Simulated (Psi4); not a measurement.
**BBr2F (dibromofluoroborane) at DSD-PBEP86/cc-pVDZ (density fitting for correlation)**

What is the vertical singlet–triplet gap of BBr2F (dibromofluoroborane) at DSD-PBEP86/cc-pVDZ (density fitting for correlation)? 

The calculation is run with Psi4 1.11.

5 further runs of the same task are left out: 5 that didn't finish.

## Step 1: The structure to begin with

The species is BBr2F (4 atoms), meant as a singlet with charge 0. As SMILES, `FB(Br)Br`. The shape is that of a PBE0-D4/def2-TZVP optimisation.

Bond lengths: F1–B2 1.307 Å, B2–Br3 1.901 Å, B2–Br4 1.901 Å. Angles: F1–B2–Br3 119.1°, F1–B2–Br4 119.1°, Br3–B2–Br4 121.7°.

## Step 2: A single-point energy at DSD-PBEP86/cc-pVDZ (density fitting for correlation)

Contents of bbr2f.json:

```json
{
  "schema_name": "qcschema_input",
  "schema_version": 1,
  "molecule": {
    "schema_name": "qcschema_molecule",
    "schema_version": 2,
    "symbols": ["F", "B", "Br", "Br"],
    "geometry": [2.48791893, 0.88053679, 0.68855951, 0.23425045, 0.08271331, 0.06455304, -0.91281331, -3.07915754, 1.32554839, -1.80935607, 2.11590744, -2.07866094],
    "molecular_charge": 0,
    "molecular_multiplicity": 1,
    "fix_symmetry": "c1"
  },
  "driver": "energy",
  "model": {
    "method": "dsd-pbep86",
    "basis": "cc-pVDZ"
  },
  "keywords": {
    "puream": true,
    "e_convergence": 1e-09,
    "d_convergence": 1e-08,
    "scf_type": "pk",
    "dft_radial_points": 99,
    "dft_spherical_points": 590,
    "num_frozen_docc": 20
  }
}
```

Command:

```sh
$ psi4 --qcschema bbr2f.json -n 1 --memory 2200MB
```

stdout:

```text
Psi4 1.11 release

   => Loading Basis Set <=

    Name: CC-PVDZ
    Role: ORBITAL
    Keyword: BASIS

         ---------------------------------------------------------
                                   SCF
                              RKS Reference
                        1 Threads,   2098 MiB Core
         ---------------------------------------------------------

  ==> Geometry <==

    Molecular point group: c1
    Full point group: C1

    Geometry (in Bohr), charge = 0, multiplicity = 1:

       Center              X                  Y                   Z               Mass
    ------------   -----------------  -----------------  -----------------  -----------------
         F            3.366218601582     1.191318972597     0.931538162145    18.998403162730
         B            1.112550121582     0.393495492597     0.307531692145    11.009305360000
         BR          -0.034513638418    -2.768375357403     1.568527042145    78.918337600000
         BR          -0.931056398418     2.426689622597    -1.835682287855    78.918337600000

  Running in c1 symmetry.

  Rotational constants: A =      0.18853  B =      0.03874  C =      0.03214 [cm^-1]
  Rotational constants: A =   5651.94687  B =   1161.39198  C =    963.42277 [MHz]
  Nuclear repulsion =  430.663016925350576

  Charge       = 0
  Multiplicity = 1
  Electrons    = 84
  Nalpha       = 42
  Nbeta        = 42

  ==> Algorithm <==

  SCF Algorithm Type is PK.
  DIIS enabled.
  MOM disabled.
  Fractional occupation disabled.
  Guess Type is SAD.
  Energy threshold   = 1.00e-09
  Density threshold  = 1.00e-08
  Integral threshold = 1.00e-12

  ==> Primary Basis <==

  Basis Set: CC-PVDZ
    Blend: CC-PVDZ
    Number of shells: 34
    Number of basis functions: 82
    Number of Cartesian functions: 88
    Spherical Harmonics?: true
    Max angular momentum: 2

  ==> DFT Potential <==

   => LibXC <=

    Version 7.1.2

   => Composite Functional: DSD-PBEP86 <=

    DSD-PBEP86 SCS Double Hybrid XC Functional (not dispersion corrected)

    Deriv               =              1
    GGA                 =           TRUE
    Meta                =          FALSE

    Exchange Hybrid     =           TRUE
    MP2 Hybrid          =           TRUE

   => Exchange Functionals <=

    0.2800     XC_GGA_X_PBE

   => Exact (HF) Exchange <=

    0.7200               HF

   => Correlation Functionals <=

    0.4400     XC_GGA_C_P86

   => MP2 Correlation <=

    MP2 SCS Hybrid      =           TRUE
    MP2 OS Alpha        =       0.510000
    MP2 SS Alpha        =       0.360000

   => LibXC Density Thresholds  <==

    XC_GGA_C_P86:  1.00E-15
    XC_GGA_X_PBE:  1.00E-15

   => Molecular Quadrature <=

    Radial Scheme          =       TREUTLER
    Pruning Scheme         =           NONE
    Nuclear Scheme         =       TREUTLER

    Blocking Scheme        =         OCTREE
    BS radius alpha        =              1
    Pruning alpha          =              1
    Radial Points          =             99
    Spherical Points       =            590
    Total Points           =         216300
    Total Blocks           =           1649
    Max Points             =            256
    Max Functions          =             82
    Weights Tolerance      =       1.00E-15

  ==> Integral Setup <==

  Using in-core PK algorithm.
   Calculation information:
      Number of atoms:                   4
      Number of AO shells:              34
      Number of primitives:            224
      Number of atomic orbitals:        88
      Number of basis functions:        82

      Integral cutoff                 1.00e-12
      Number of threads:                 1

  Performing in-core PK
  Using 11583812 doubles for integral storage.
  We computed 167819 shell quartets total.
  Whereas there are 177310 unique shell quartets.

  ==> DiskJK: Disk-Based J/K Matrices <==

    J tasked:                  Yes
    K tasked:                  Yes
    wK tasked:                  No
    Memory [MiB]:             1142
    Schwarz Cutoff:          1E-12

  Cached 100.0% of DFT collocation blocks in 0.421 [GiB].

  Minimum eigenvalue in the overlap matrix is 9.7405229756E-03.
  Reciprocal condition number of the overlap matrix is 2.8432015339E-03.
    Using symmetric orthogonalization.

  ==> Pre-Iterations <==

  SCF Guess: Superposition of Atomic Densities via on-the-fly atomic UHF (no occupation information).

   -------------------------
    Irrep   Nso     Nmo
   -------------------------
     A         82      82
   -------------------------
    Total      82      82
   -------------------------

  ==> Iterations <==

                        Total Energy        Delta E     RMS |[F,P]|

   @RKS iter SAD: -5267.41546008430760   -5.26742e+03   0.00000e+00
   @RKS iter   1: -5270.53688507723655   -3.12142e+00   9.56480e-03 DIIS/ADIIS
   @RKS iter   2: -5270.68547604696505   -1.48591e-01   5.12369e-03 DIIS/ADIIS
   @RKS iter   3: -5270.75387819903517   -6.84022e-02   1.05916e-03 DIIS/ADIIS
   @RKS iter   4: -5270.75771324246216   -3.83504e-03   1.04927e-04 DIIS/ADIIS
   @RKS iter   5: -5270.75778988318962   -7.66407e-05   4.61674e-05 DIIS
   @RKS iter   6: -5270.75779912200596   -9.23882e-06   1.35271e-05 DIIS
   @RKS iter   7: -5270.75780059175213   -1.46975e-06   2.57780e-06 DIIS
   @RKS iter   8: -5270.75780065792515   -6.61730e-08   6.43403e-07 DIIS
   @RKS iter   9: -5270.75780066117113   -3.24599e-09   1.72962e-07 DIIS
   @RKS iter  10: -5270.75780066143307   -2.61934e-10   2.73288e-08 DIIS
   @RKS iter  11: -5270.75780066143943   -6.36646e-12   5.71759e-09 DIIS
  Energy and wave function converged.

  ==> Post-Iterations <==

   Electrons on quadrature grid:
      Ntotal   =   84.0000006534 ; deviation = 6.534e-07

    Orbital Energies [Eh]
    ---------------------

    Doubly Occupied:

       1A   -487.584361     2A   -487.584359     3A    -64.296946
       4A    -64.296943     5A    -57.806001     6A    -57.805999
       7A    -57.804953     8A    -57.804951     9A    -57.804579
      10A    -57.804576    11A    -25.791440    12A     -9.487505
      13A     -9.487484    14A     -7.481992    15A     -7.171970
      16A     -7.171966    17A     -7.165744    18A     -7.165741
      19A     -7.164179    20A     -7.164176    21A     -3.037307
      22A     -3.037299    23A     -3.034958    24A     -3.034945
      25A     -3.033427    26A     -3.033404    27A     -3.027298
      28A     -3.027292    29A     -3.027218    30A     -3.027212
      31A     -1.533117    32A     -0.992637    33A     -0.959344
      34A     -0.745081    35A     -0.658233    36A     -0.646017
      37A     -0.576066    38A     -0.472814    39A     -0.435745
      40A     -0.423476    41A     -0.400715    42A     -0.386884

    Virtual:

      43A      0.040472    44A      0.113578    45A      0.210381
      46A      0.229748    47A      0.286378    48A      0.328487
      49A      0.367322    50A      0.461014    51A      0.519223
      52A      0.544089    53A      0.561913    54A      0.612758
      55A      0.620758    56A      0.640157    57A      0.645922
      58A      0.649340    59A      0.673490    60A      0.691690
      61A      0.692178    62A      0.768772    63A      0.776187
      64A      0.797901    65A      0.859891    66A      0.862663
      67A      1.017081    68A      1.059961    69A      1.122706
      70A      1.202124    71A      1.292960    72A      1.323088
      73A      1.358788    74A      1.454857    75A      1.597126
      76A      1.641868    77A      2.422743    78A      3.795259
      79A      3.806166    80A      3.956474    81A      4.055370
      82A      4.292891

    Final Occupation by Irrep:
              A
    DOCC [    42 ]
    NA   [    42 ]
    NB   [    42 ]

  @RKS Final Energy: -5270.75780066143943

   => Energetics <=

    Nuclear Repulsion Energy =            430.6630169253505755
    One-Electron Energy =               -8194.9086616350959957
    Two-Electron Energy =                2549.3206825375459630
    DFT Exchange-Correlation Energy =     -55.8328384892395491
    Empirical Dispersion Energy =           0.0000000000000000
    VV10 Nonlocal Energy =                  0.0000000000000000
    Total Energy =                      -5270.7578006614385231

Computation Completed

Properties will be evaluated at   0.000000,   0.000000,   0.000000 [a0]

Properties computed using the SCF density matrix

 Multipole Moments:

 ------------------------------------------------------------------------------------
     Multipole            Electronic (a.u.)      Nuclear  (a.u.)        Total (a.u.)
 ------------------------------------------------------------------------------------

 L = 1.  Multiply by 2.5417464519 to convert [e a0] to [Debye]
 Dipole X            :         -2.1509023            2.0637667           -0.0871355
 Dipole Y            :         -0.7613275            0.7303475           -0.0309800
 Dipole Z            :         -0.5953276            0.5710683           -0.0242593
 Magnitude           :                                                    0.0956079

 ------------------------------------------------------------------------------------

	total time  =         58 seconds =       0.97 minutes

   => Loading Basis Set <=

    Name: (CC-PVDZ AUX)
    Role: RIFIT
    Keyword: DF_BASIS_MP2

	 --------------------------------------------------------
	                          DF-MP2
	      2nd-Order Density-Fitted Moller-Plesset Theory
	              RMP2 Wavefunction,   1 Threads

	 --------------------------------------------------------

   => Auxiliary Basis Set <=

  Basis Set: (CC-PVDZ AUX)
    Blend: CC-PVDZ-RI
    Number of shells: 96
    Number of basis functions: 340
    Number of Cartesian functions: 422
    Spherical Harmonics?: true
    Max angular momentum: 4

	 --------------------------------------------------------
	                 NBF =    82, NAUX =   340
	 --------------------------------------------------------
	   CLASS    FOCC     OCC    AOCC    AVIR     VIR    FVIR
	   PAIRS      20      42      22      40      40       0
	 --------------------------------------------------------

	-----------------------------------------------------------
	 ==================> DF-MP2 Energies <====================
	-----------------------------------------------------------
	 Reference Energy          =   -5270.7578006614394326 [Eh]
	 Singles Energy            =      -0.0000000000000000 [Eh]
	 Same-Spin Energy          =      -0.1704985601000117 [Eh]
	 Opposite-Spin Energy      =      -0.4150600500236661 [Eh]
	 Correlation Energy        =      -0.5855586101236778 [Eh]
	 Total Energy              =   -5271.3433592715628038 [Eh]
	-----------------------------------------------------------
	 ================> DF-SCS-MP2 Energies <==================
	-----------------------------------------------------------
	 SCS Same-Spin Scale       =       0.3600000000000000 [-]
	 SCS Opposite-Spin Scale   =       0.5100000000000000 [-]
	 SCS Same-Spin Energy      =      -0.0613794816360042 [Eh]
	 SCS Opposite-Spin Energy  =      -0.2116806255120697 [Eh]
	 SCS Correlation Energy    =      -0.5549049133950699 [Eh]
	 SCS Total Energy          =   -5271.3127055748345811 [Eh]
	-----------------------------------------------------------

    DSD-PBEP86 Energy Summary
    -------------------------
    DFT Reference Energy                  = -5270.7578006614394326
    Scaled MP2 Correlation                =    -0.2730601071480739
    @Final double-hybrid DFT total energy = -5271.0308607685874449

	total time  =          1 seconds =       0.02 minutes

    Psi4 run time: 0:00:58.80
```

The result, in JSON:

```text
{
 "driver": "energy",
 "model": {
  "method": "dsd-pbep86",
  "basis": "cc-pVDZ"
 },
 "success": true,
 "return_result": -5271.030860768587,
 "properties": {
  "calcinfo_nbasis": 82,
  "calcinfo_nmo": 82,
  "calcinfo_nalpha": 42,
  "calcinfo_nbeta": 42,
  "calcinfo_natom": 4,
  "nuclear_repulsion_energy": 430.6630169253506,
  "return_energy": -5271.030860768587,
  "scf_one_electron_energy": -8194.908661635096,
  "scf_two_electron_energy": 2549.320682537546,
  "scf_xc_energy": -55.83283848923955,
  "scf_dipole_moment": [-0.08713554785882094, -0.030979958785838146, -0.024259293558055228],
  "scf_total_energy": -5270.757800661439,
  "scf_iterations": 11
 }
}
```

It took 61 s on 1 thread of AMD EPYC 7R43 (Zen 3), shared host; peak memory 0.91 GiB.

[end of part 1 of 2]
